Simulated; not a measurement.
# YAuO3: a trial structure relaxed, part 3 of 3

Where does YAuO3 go from the start given, tetragonal perovskite type (P4mm, No. 99)?

DFT PBE, scalar-relativistic, plane waves, PAW.

## 4. Relaxing cell and atoms

input.yaml reads:

```yaml
crystal:
  lattice:
    - [3.9820383412, 0.0, 0.0]
    - [0.0, 3.9820383412, 0.0]
    - [0.0, 0.0, 4.787924488]
  atoms:
    - { symbol: "Y", position: [0.0, 0.0, 0.1479486207] }
    - { symbol: Au, position: [0.5, 0.5, 0.5053898729] }
    - { symbol: O, position: [0.5, 0.5, 0.9911497504] }
    - { symbol: O, position: [0.0, 0.5, 0.407755878] }
    - { symbol: O, position: [0.5, 0.0, 0.407755878] }
basis:
  ecutwfc: 420
kpoints:
  mp_grid: { grid: [10, 10, 8] }
hamiltonian:
  xc: pbe
scf:
  occupations: { method: gaussian, width: 0.1 }
output:
  forces: true
  stress: true
  eigenvalues: true
relax:
  adjacent_minimum: "off"
  f_tol: 0.01
  max_steps: 80
  cell: { stress_tol: 0.05 }
```

Launch:

```
$ dft run input.yaml --threads 1 --pin off --max-ram 2560MiB --backend cpu --events-out ev --progress --plain --runs-dir out
```

Standard output:

```text
Warning: RAYON_NUM_THREADS=1 ignored (pool sized by the plan → 1); use --threads N
Engine: dft, aarch64-unknown-linux-gnu
Pseudopotentials: kind: paw
Pseudopotential: Y, paw, valence charge 11, recommended cutoff 420 eV (normal), Y.paw
Pseudopotential: Au, paw, valence charge 19, recommended cutoff 420 eV (normal), Au.paw
Pseudopotential: O, paw, valence charge 6, recommended cutoff 420 eV (normal), O.paw
Functional definition: PBE
  parameter kappa = 0.804
  parameter beta = 0.06672455060314922
  exchange = pbe_x(kappa = kappa, mu = beta*pi^2/3)
  correlation = pbe_c(beta = beta)
Crystal: 5 atoms, lattice volume = 75.920 Å³
Basis set: ecut = 420 eV, 1505 PW (Γ), exchange–correlation on 54×54×72 points (8 copies of the dense FFT grid, shifted against one another)
Bands: 29, of which v1, the nominal top of the filled ones, is band 24 counted from 1 (23 counted from 0)
Symmetry: 8 space group operations
Space group: P4mm (ITA 99), of the structure as read, at distance tolerance 4.2e-5 Å
k-points: 105 of 800 (time reversal used)
Non-local potential: Y, projectors of the file, l = 0: 3, l = 1: 2, l = 2: 2, l = 3: 1
Non-local potential: Au, projectors of the file, l = 0: 3, l = 1: 2, l = 2: 2, l = 3: 1
Non-local potential: O, projectors of the file, l = 0: 2, l = 1: 2, l = 2: 1
PAW form: soft (Blöchl's): semilocal exchange-correlation on the pseudo side does not see the compensation charge
PAW one-centre angular grid: Y, 590 points (default); XC on 64 Gauss nodes
PAW one-centre angular grid: Au, 590 points (default); XC on 64 Gauss nodes
PAW one-centre angular grid: O, 110 points (default); XC on 64 Gauss nodes
Initial density: superposition of atomic densities (neutral atoms: chi_scale 0, normalization atom), corrected by the library's trained network
Initial wavefunctions: pseudopotential atomic-orbital guess
Functional: x = pbe(κ = 0.804, μ = 0.2195149727645171), c = pbe(β = 0.06672455060314922)
SCF iter   1: F=—  HF=-18699.287162 eV  |F-HF|=—  |Δ(HF+E_count)|=         —  Δρ=7.76e-3  dr2=4.20e-2  ethr=1.77e-3  ⟨swp⟩=5.7  Hψ=11528  notcnv=0
preconditioner: auto → Kerker (q_TF=auto, 2.528 Å⁻¹)  [metal: Δε(μ)=0.095 eV  Ē_g=12.356 eV  σ=0.100 eV  W_gap=0.41  n_scr=18 (ndim 8)  ℏωp=26.3 eV  f_vac=0.107  D(μ)=0.71/eV (n_scr^D=0)]
SCF iter   2: F=—  HF=-18699.282552 eV  |F-HF|=—  |Δ(HF+E_count)|=   4.61e-3  Δρ=3.70e-3  dr2=1.08e-2  ethr=8.74e-5  ⟨swp⟩=2.3  Hψ=4957  notcnv=0
SCF iter   3: F=—  HF=-18699.281226 eV  |F-HF|=—  |Δ(HF+E_count)|=   1.33e-3  Δρ=1.99e-3  dr2=4.52e-3  ethr=2.25e-5  ⟨swp⟩=2.1  Hψ=3519  notcnv=0
SCF iter   4: F=—  HF=-18699.280565 eV  |F-HF|=—  |Δ(HF+E_count)|=   6.61e-4  Δρ=6.43e-4  dr2=6.25e-4  ethr=9.41e-6  ⟨swp⟩=2.5  Hψ=4211  notcnv=0
SCF iter   5: F=—  HF=-18699.280592 eV  |F-HF|=—  |Δ(HF+E_count)|=   2.67e-5  Δρ=3.34e-4  dr2=1.20e-4  ethr=1.30e-6  ⟨swp⟩=2.0  Hψ=4323  notcnv=0
SCF iter   6: F=—  HF=-18699.280623 eV  |F-HF|=—  |Δ(HF+E_count)|=   3.13e-5  Δρ=2.08e-4  dr2=3.01e-5  ethr=2.50e-7  ⟨swp⟩=2.0  Hψ=4670  notcnv=0
SCF iter   7: F=—  HF=-18699.280770 eV  |F-HF|=—  |Δ(HF+E_count)|=   1.46e-4  Δρ=5.61e-5  dr2=4.89e-6  ethr=6.26e-8  ⟨swp⟩=2.0  Hψ=4652  notcnv=0  defer=1
SCF iter   8: F=—  HF=-18699.280774 eV  |F-HF|=—  |Δ(HF+E_count)|=   4.44e-6  Δρ=1.84e-5  dr2=6.94e-7  ethr=1.02e-8  ⟨swp⟩=2.0  Hψ=4692  notcnv=0  defer=2
SCF iter   9: F=-18699.280775 eV  HF=-18699.280775 eV  |F-HF|=3.09e-8  |Δ(HF+E_count)|=   3.90e-7  Δρ=6.67e-6  dr2=7.17e-8  ethr=2.08e-10  ⟨swp⟩=5.5  Hψ=13048  notcnv=0
SCF 1 converged in 9 iterations: F = -18699.280775 eV  dr2 = 7.17e-8
relax step   1: F+E_penalty+E_count = -18699.28077473 eV  Δ(F+E_penalty+E_count) = +0.000e0 eV  max|allowed force component| = 8.689e-2 eV/Å  Δτ_max = 0.0000 Å  P = +0.001 GPa  Ω = 75.920 Å³  (9 SCF iters, dr2 threshold 1.00e-7 eV, accepted)
Crystal: 5 atoms, lattice volume = 75.670 Å³
Basis set: ecut = 420 eV, 1503 PW (Γ), exchange–correlation on 54×54×72 points (8 copies of the dense FFT grid, shifted against one another)
Initial density: handed on by an earlier stage of this run
Initial wavefunctions: those handed on with the density
iter 1 solved again at ethr=1.64e-6 eV; its pass at ethr=3.10e-3 eV (dr2=7.89e-4 eV) is discarded
SCF iter   1: F=—  HF=-18699.282362 eV  |F-HF|=—  |Δ(HF+E_count)|=         —  Δρ=1.86e-3  dr2=7.33e-4  ethr=1.64e-6  ⟨swp⟩=2.1  Hψ=14671  notcnv=0
preconditioner: auto → Kerker (q_TF=auto, 2.529 Å⁻¹)  [metal: Δε(μ)=0.053 eV  Ē_g=12.298 eV  σ=0.100 eV  W_gap=0.29  n_scr=18 (ndim 8)  ℏωp=26.3 eV  f_vac=0.109  D(μ)=0.71/eV (n_scr^D=0)]
SCF iter   2: F=—  HF=-18699.282325 eV  |F-HF|=—  |Δ(HF+E_count)|=   3.62e-5  Δρ=9.55e-4  dr2=2.17e-4  ethr=1.53e-6  ⟨swp⟩=2.6  Hψ=4527  notcnv=0
SCF iter   3: F=—  HF=-18699.282462 eV  |F-HF|=—  |Δ(HF+E_count)|=   1.37e-4  Δρ=2.81e-4  dr2=5.77e-5  ethr=4.52e-7  ⟨swp⟩=2.2  Hψ=4885  notcnv=0
SCF iter   4: F=—  HF=-18699.282456 eV  |F-HF|=—  |Δ(HF+E_count)|=   6.08e-6  Δρ=9.04e-5  dr2=1.05e-5  ethr=1.20e-7  ⟨swp⟩=2.1  Hψ=4284  notcnv=0
SCF iter   5: F=—  HF=-18699.282457 eV  |F-HF|=—  |Δ(HF+E_count)|=   8.80e-7  Δρ=6.36e-5  dr2=3.27e-6  ethr=2.19e-8  ⟨swp⟩=2.0  Hψ=4495  notcnv=0
SCF iter   6: F=—  HF=-18699.282457 eV  |F-HF|=—  |Δ(HF+E_count)|=   1.14e-7  Δρ=3.01e-5  dr2=1.05e-6  ethr=6.82e-9  ⟨swp⟩=2.0  Hψ=4508  notcnv=0
SCF iter   7: F=-18699.282457 eV  HF=-18699.282457 eV  |F-HF|=1.39e-8  |Δ(HF+E_count)|=   5.71e-8  Δρ=1.04e-5  dr2=1.78e-7  ethr=9.83e-10  ⟨swp⟩=5.1  Hψ=11562  notcnv=0
SCF 2 converged in 7 iterations: F = -18699.282457 eV  dr2 = 1.78e-7
relax step   2: F+E_penalty+E_count = -18699.28245679 eV  Δ(F+E_penalty+E_count) = -1.682e-3 eV  max|allowed force component| = 4.724e-2 eV/Å  Δτ_max = 0.0162 Å  P = +0.223 GPa  Ω = 75.670 Å³  energy of the carried Pulay correction = +7.605e-4 eV  (7 SCF iters, dr2 threshold 4.72e-7 eV, accepted)
Crystal: 5 atoms, lattice volume = 75.848 Å³
iter 1 solved again at ethr=5.21e-7 eV; its pass at ethr=3.10e-3 eV (dr2=2.50e-4 eV) is discarded
SCF iter   1: F=—  HF=-18699.282207 eV  |F-HF|=—  |Δ(HF+E_count)|=         —  Δρ=7.85e-4  dr2=2.65e-4  ethr=5.21e-7  ⟨swp⟩=2.0  Hψ=14288  notcnv=0
preconditioner: auto → Kerker (q_TF=auto, 2.528 Å⁻¹)  [metal: Δε(μ)=0.056 eV  Ē_g=12.309 eV  σ=0.100 eV  W_gap=0.30  n_scr=18 (ndim 8)  ℏωp=26.3 eV  f_vac=0.111  D(μ)=0.71/eV (n_scr^D=0)]
SCF iter   2: F=—  HF=-18699.282176 eV  |F-HF|=—  |Δ(HF+E_count)|=   3.09e-5  Δρ=4.12e-4  dr2=7.88e-5  ethr=5.21e-7  ⟨swp⟩=1.3  Hψ=3242  notcnv=0
SCF iter   3: F=—  HF=-18699.282293 eV  |F-HF|=—  |Δ(HF+E_count)|=   1.17e-4  Δρ=2.34e-4  dr2=5.01e-5  ethr=1.64e-7  ⟨swp⟩=2.0  Hψ=4875  notcnv=0
SCF iter   4: F=—  HF=-18699.282285 eV  |F-HF|=—  |Δ(HF+E_count)|=   7.54e-6  Δρ=6.06e-5  dr2=3.77e-6  ethr=1.04e-7  ⟨swp⟩=2.0  Hψ=3739  notcnv=0
SCF iter   5: F=—  HF=-18699.282285 eV  |F-HF|=—  |Δ(HF+E_count)|=   2.06e-7  Δρ=4.22e-5  dr2=1.33e-6  ethr=7.85e-9  ⟨swp⟩=2.0  Hψ=4328  notcnv=0
SCF iter   6: F=-18699.282285 eV  HF=-18699.282285 eV  |F-HF|=2.85e-8  |Δ(HF+E_count)|=   2.23e-7  Δρ=1.21e-5  dr2=1.42e-7  ethr=3.81e-10  ⟨swp⟩=3.0  Hψ=11827  notcnv=0
SCF 3 converged in 6 iterations: F = -18699.282285 eV  dr2 = 1.42e-7
relax step   3: F+E_penalty+E_count = -18699.28228460 eV  Δ(F+E_penalty+E_count) = +1.722e-4 eV  max|allowed force component| = 1.977e-2 eV/Å  Δτ_max = 0.0064 Å  P = +0.093 GPa  Ω = 75.848 Å³  energy of the carried Pulay correction = +2.192e-4 eV  (6 SCF iters, dr2 threshold 1.83e-7 eV, accepted)
[... 10 lines left out ...]
relax step   4: F+E_penalty+E_count = -18699.28219983 eV  Δ(F+E_penalty+E_count) = +8.476e-5 eV  max|allowed force component| = 1.157e-2 eV/Å  Δτ_max = 0.0013 Å  P = +0.010 GPa  Ω = 75.899 Å³  energy of the carried Pulay correction = +6.594e-5 eV  (6 SCF iters, dr2 threshold 6.63e-8 eV, accepted)
[... 11 lines left out ...]
relax step   5: F+E_penalty+E_count = -18699.28223100 eV  Δ(F+E_penalty+E_count) = -3.116e-5 eV  max|allowed force component| = 2.881e-3 eV/Å  Δτ_max = 0.0012 Å  P = -0.031 GPa  Ω = 75.907 Å³  energy of the carried Pulay correction = +4.165e-5 eV  (7 SCF iters, dr2 threshold 2.01e-8 eV, accepted)
[... 11 lines left out ...]
relax step   6: F+E_penalty+E_count = -18699.28232045 eV  Δ(F+E_penalty+E_count) = -8.945e-5 eV  max|allowed force component| = 1.428e-2 eV/Å  Δτ_max = 0.0023 Å  P = -0.004 GPa  Ω = 75.876 Å³  energy of the carried Pulay correction = +1.334e-4 eV  (7 SCF iters, dr2 threshold 9.27e-9 eV, rejected (line search))
[... 13 lines left out ...]
relax step   7: F+E_penalty+E_count = -18699.28232995 eV  Δ(F+E_penalty+E_count) = -9.896e-5 eV  max|allowed force component| = 9.446e-4 eV/Å  Δτ_max = 0.0005 Å  P = -0.001 GPa  Ω = 75.878 Å³  energy of the carried Pulay correction = +1.288e-4 eV  (9 SCF iters, accepted)
Basis set: ecut = 420 eV, 1503 PW (Γ), exchange–correlation on 54×54×64 points (8 copies of the dense FFT grid, shifted against one another)
Initial wavefunctions: pseudopotential atomic-orbital guess (no wavefunctions were taken with the density)
iter 1 solved again at ethr=1.16e-7 eV; its pass at ethr=3.10e-3 eV (dr2=5.57e-5 eV) is discarded
SCF iter   1: F=—  HF=-18699.282104 eV  |F-HF|=—  |Δ(HF+E_count)|=         —  Δρ=3.00e-5  dr2=8.57e-8  ethr=1.16e-7  ⟨swp⟩=3.0  Hψ=19375  notcnv=0
preconditioner: auto → Kerker (q_TF=auto, 2.528 Å⁻¹)  [metal: Δε(μ)=0.067 eV  Ē_g=12.296 eV  σ=0.100 eV  W_gap=0.35  n_scr=18 (ndim 8)  ℏωp=26.3 eV  f_vac=0.112  D(μ)=0.71/eV (n_scr^D=0)]
SCF iter   2: F=—  HF=-18699.282235 eV  |F-HF|=—  |Δ(HF+E_count)|=   1.32e-4  Δρ=1.49e-5  dr2=2.27e-8  ethr=1.79e-10  ⟨swp⟩=2.8  Hψ=6047  notcnv=0
SCF iter   3: F=—  HF=-18699.282236 eV  |F-HF|=—  |Δ(HF+E_count)|=   3.77e-7  Δρ=5.57e-6  dr2=5.85e-9  ethr=4.74e-11  ⟨swp⟩=2.0  Hψ=4727  notcnv=0
SCF iter   4: F=—  HF=-18699.282236 eV  |F-HF|=—  |Δ(HF+E_count)|=   4.48e-8  Δρ=1.19e-6  dr2=5.53e-10  ethr=1.22e-11  ⟨swp⟩=2.0  Hψ=4516  notcnv=0
SCF iter   5: F=—  HF=-18699.282236 eV  |F-HF|=—  |Δ(HF+E_count)|=  5.13e-10  Δρ=3.80e-7  dr2=7.90e-11  ethr=1.15e-12  ⟨swp⟩=2.0  Hψ=4574  notcnv=0
SCF iter   6: F=-18699.282236 eV  HF=-18699.282236 eV  |F-HF|=2.18e-11  |Δ(HF+E_count)|=  3.27e-11  Δρ=1.77e-7  dr2=1.97e-11  ethr=1.00e-12  ⟨swp⟩=4.0  Hψ=8988  notcnv=0
SCF 8 converged in 6 iterations: F = -18699.282236 eV  dr2 = 1.97e-11
relax step   8: F+E_penalty+E_count = -18699.28223584 eV  Δ(F+E_penalty+E_count) = +9.412e-5 eV  max|allowed force component| = 9.310e-4 eV/Å  Δτ_max = 0.0000 Å  P = -0.003 GPa  Ω = 75.878 Å³  stress off target by 4.35e-2 GPa  SCF on the basis re-selected at this cell (its energy is not comparable with the rows above)  (6 SCF iters)
basis re-selected at this cell: Δ(F+E_penalty+E_count) = +9.412e-5 eV, ΔP = -0.003 GPa vs the last step (what re-selecting the basis moved, of the pressure what is left beyond the Pulay correction that the steps carried, after the strain that the cell walked since its last selection, with what the two solves' SCF thresholds leave and, on support functions, any second-order correction that the steps lacked; it is no measure of the basis error at this ecutwfc). The dense FFT grid was sized anew with the basis: this SCF ran on 27×27×32 points, the steps before it on 27×27×36, so part of this shift can come from that change (see relax.cell in the input reference). This SCF's stress stands 4.35e-2 GPa from its target on what of the cell is left free (relax.cell.stress_tol is 5.00e-2 GPa) and its largest allowed force component is 9.31e-4 eV/Å (relax.f_tol is 1.00e-2 eV/Å): within both
SCF converged after 6 iterations
Free energy (F): -18699.282236 eV
Harris-Foulkes:  -18699.282236 eV  (|F-HF|=2.18e-11)
Internal energy: -18699.278686 eV  (E = F + TS)
E sigma→0 (E₀):  -18699.280461 eV
Entropy (-TS):   -0.003550 eV (-0.710 meV/atom)
Fermi energy:    10.615820 eV
--- Per-component energies (eV) ---
  E_band       = -493.357903
  E_kinetic    = 1426.083090
  E_local      = -4681.676390  (includes V_loc(G=0)·N_el)
  E_nonlocal   = 268.499554
  E_hartree    = 1883.149108
  E_xc         = -621.157171
  E_vxc        = -754.671834  (∫ρ·V_xc dr)
  E_paw        = -13003.589097  (= ΣΔE_a)
  E_vpaw       = -517.899381  (= ΣTr[D̂ρ^β])
  E_aug_tail   = 0.008901  (compensation charges beyond the density's cutoff)
  E_ewald      = -3970.596681
  E_smearing   = -0.003550  (= −TS)
  E_closure    = 0.000000  (closes the sum)
  Σ components = -18699.282236   (vs F -18699.282236, Δ=0.00e0)
--- Forces (eV/Å), atoms counted from 1 ---
  atom   1  Y     -0.00000000     0.00000000    -0.00027002
  atom   2  Au     0.00000000     0.00000000    -0.00002842
  atom   3  O     -0.00000000     0.00000000     0.00093050
  atom   4  O     -0.00000000     0.00000000    -0.00031727
  atom   5  O      0.00000000     0.00000000    -0.00031727
  max |Σ_I F_I| component: 2.48e-6 eV/Å
--- Stress (GPa, compression-positive) ---
        0.016599       0.000000       0.000000
        0.000000       0.016599       0.000000
        0.000000       0.000000      -0.043518
  P = ⅓ Tr σ = -0.0034 GPa (-0.034 kbar)
--- Band table (eV; the first three rows and the last of 105) ---
  k-point 0: bands = ["-95.5141", "-47.0965", "-47.0965", "-46.7153", "-32.7251", "-12.9881", "-12.5638", "-12.5638", "-8.8354", "-8.3655", "-6.2143", "3.8320", "3.8320", "4.6270", "5.3168", "5.9287", "6.5395", "6.5395", "7.2896", "7.7542", "7.7542", "8.9672", "9.0223", "9.0223", "9.2373", "11.6128", "13.4651", "14.0749", "14.3270"]
  k-point 1: bands = ["-95.5141", "-47.0965", "-47.0965", "-46.7153", "-32.7251", "-12.9919", "-12.5636", "-12.5636", "-8.8246", "-8.3650", "-6.2057", "3.8243", "3.8243", "4.5517", "5.3023", "5.9302", "6.4970", "6.4970", "6.9386", "7.7979", "7.7979", "9.0402", "9.0402", "9.2343", "9.3501", "11.7950", "13.5929", "14.0671", "14.4021"]
  k-point 2: bands = ["-95.5141", "-47.0965", "-47.0965", "-46.7154", "-32.7249", "-13.0011", "-12.5632", "-12.5632", "-8.7984", "-8.3636", "-6.1848", "3.8059", "3.8059", "4.3583", "5.2677", "5.9339", "6.4061", "6.4061", "6.4286", "7.8894", "7.8894", "9.0864", "9.0864", "9.2275", "9.9086", "12.3095", "13.9336", "14.0484", "14.5887"]
  k-point 104: bands = ["-95.5141", "-47.0991", "-47.0991", "-46.7152", "-32.7103", "-12.8747", "-12.8747", "-12.8127", "-7.9114", "-7.9114", "-6.1438", "2.0549", "2.5053", "3.3465", "4.7534", "4.9139", "4.9139", "7.2750", "8.2209", "8.2209", "8.6014", "8.6014", "8.8481", "11.3553", "12.7409", "13.8443", "13.8443", "13.8658", "13.9461"]
--- Relaxed structure (7 steps of the walk, 6 accepted, 1 SCFs on fresh bases) ---
  F+E_penalty+E_count = -18699.28223584 eV   max|allowed force component| = 9.310e-4 eV/Å   (the final SCF, on the basis selected at the relaxed cell)
  cell:  # Å, volume = 75.8780 Å³
    - [3.9895372283981327, 0.0, 1.557608535965904e-32]
    - [0.0, 3.9895372283981327, 0.0]
    - [1.8728378315467385e-32, 0.0, 4.767278885778919]
  atoms:
    - { symbol: Y, position: [2.2731751839165362e-33, 0.0, 0.1485946453869583] }
    - { symbol: Au, position: [0.5, 0.5, 0.5057101015016595] }
    - { symbol: O, position: [0.5, 0.5, 0.9929405288326268] }
    - { symbol: O, position: [2.9019257667019598e-34, 0.5, 0.40637736213937786] }
    - { symbol: O, position: [0.5, 0.0, 0.40637736213937786] }
```

Wall time 3.4 min (1 thread of Arm Neoverse V1, shared host); peak memory 0.46 GiB.

Relaxation path:

| step | E - E(step 1) (eV/cell) | largest force component (eV/Å) | pressure (GPa) | volume (Å³) |
| --- | --- | --- | --- | --- |
| 1 | 0.0000 | 0.0869 | 0.00 | 75.92 |
| 2 | -0.0017 | 0.0472 | 0.22 | 75.67 |
| 3 | -0.0015 | 0.0198 | 0.09 | 75.85 |
| 4 | -0.0014 | 0.0116 | 0.01 | 75.90 |
| 5 | -0.0015 | 0.0029 | -0.03 | 75.91 |
| 6 | -0.0015 | 0.0143 | 0.00 | 75.88 |
| 7 | -0.0016 | 0.0009 | 0.00 | 75.88 |
| 8 | -0.0015 | 0.0009 | 0.00 | 75.88 |

Step 1 is the start. Step 8 repeats the geometry before it on a plane-wave basis chosen anew for that cell, so its energy need not be comparable with the rows above. Step 6 was tried and not accepted.

|  | before | after | change |
| --- | --- | --- | --- |
| a (Å) | 3.982 | 3.990 | +0.2 % |
| b (Å) | 3.982 | 3.990 | +0.2 % |
| c (Å) | 4.788 | 4.767 | -0.4 % |
| volume (Å³/atom) | 15.18 | 15.18 | -0.1 % |
| shortest distance (Å) | 2.045 | 2.050 | +0.2 % |
| space group (0.01 Å) | P4mm | P4mm | same |

Forces and stress were held to the start's 8 operations: a distortion of lower symmetry was not tested.

## 5. Results

The summary covers parts 1 to 3. Changes of volume or cell count from the first structure of part 1.

Formation energies count from the elements, computed with the same settings in runs not shown here.

| quantity | value |
| --- | --- |
| cell | a = 3.990 Å, b = 3.990 Å, c = 4.767 Å, α = 90.00°, β = 90.00°, γ = 90.00° |
| space group | P4mm (No. 99) |
| volume | 15.18 Å³/atom |
| gap on the mesh | none (metal) |
| formation energy from the elements | -1.276 eV/atom |

The space group stayed P4mm, and from the first guess the volume went from 11.65 to 15.18 Å³/atom. With -1.28 eV/atom it lies under the elements, which doesn't yet make it stable against other compounds of them. Spin-orbit coupling is left out for Au.
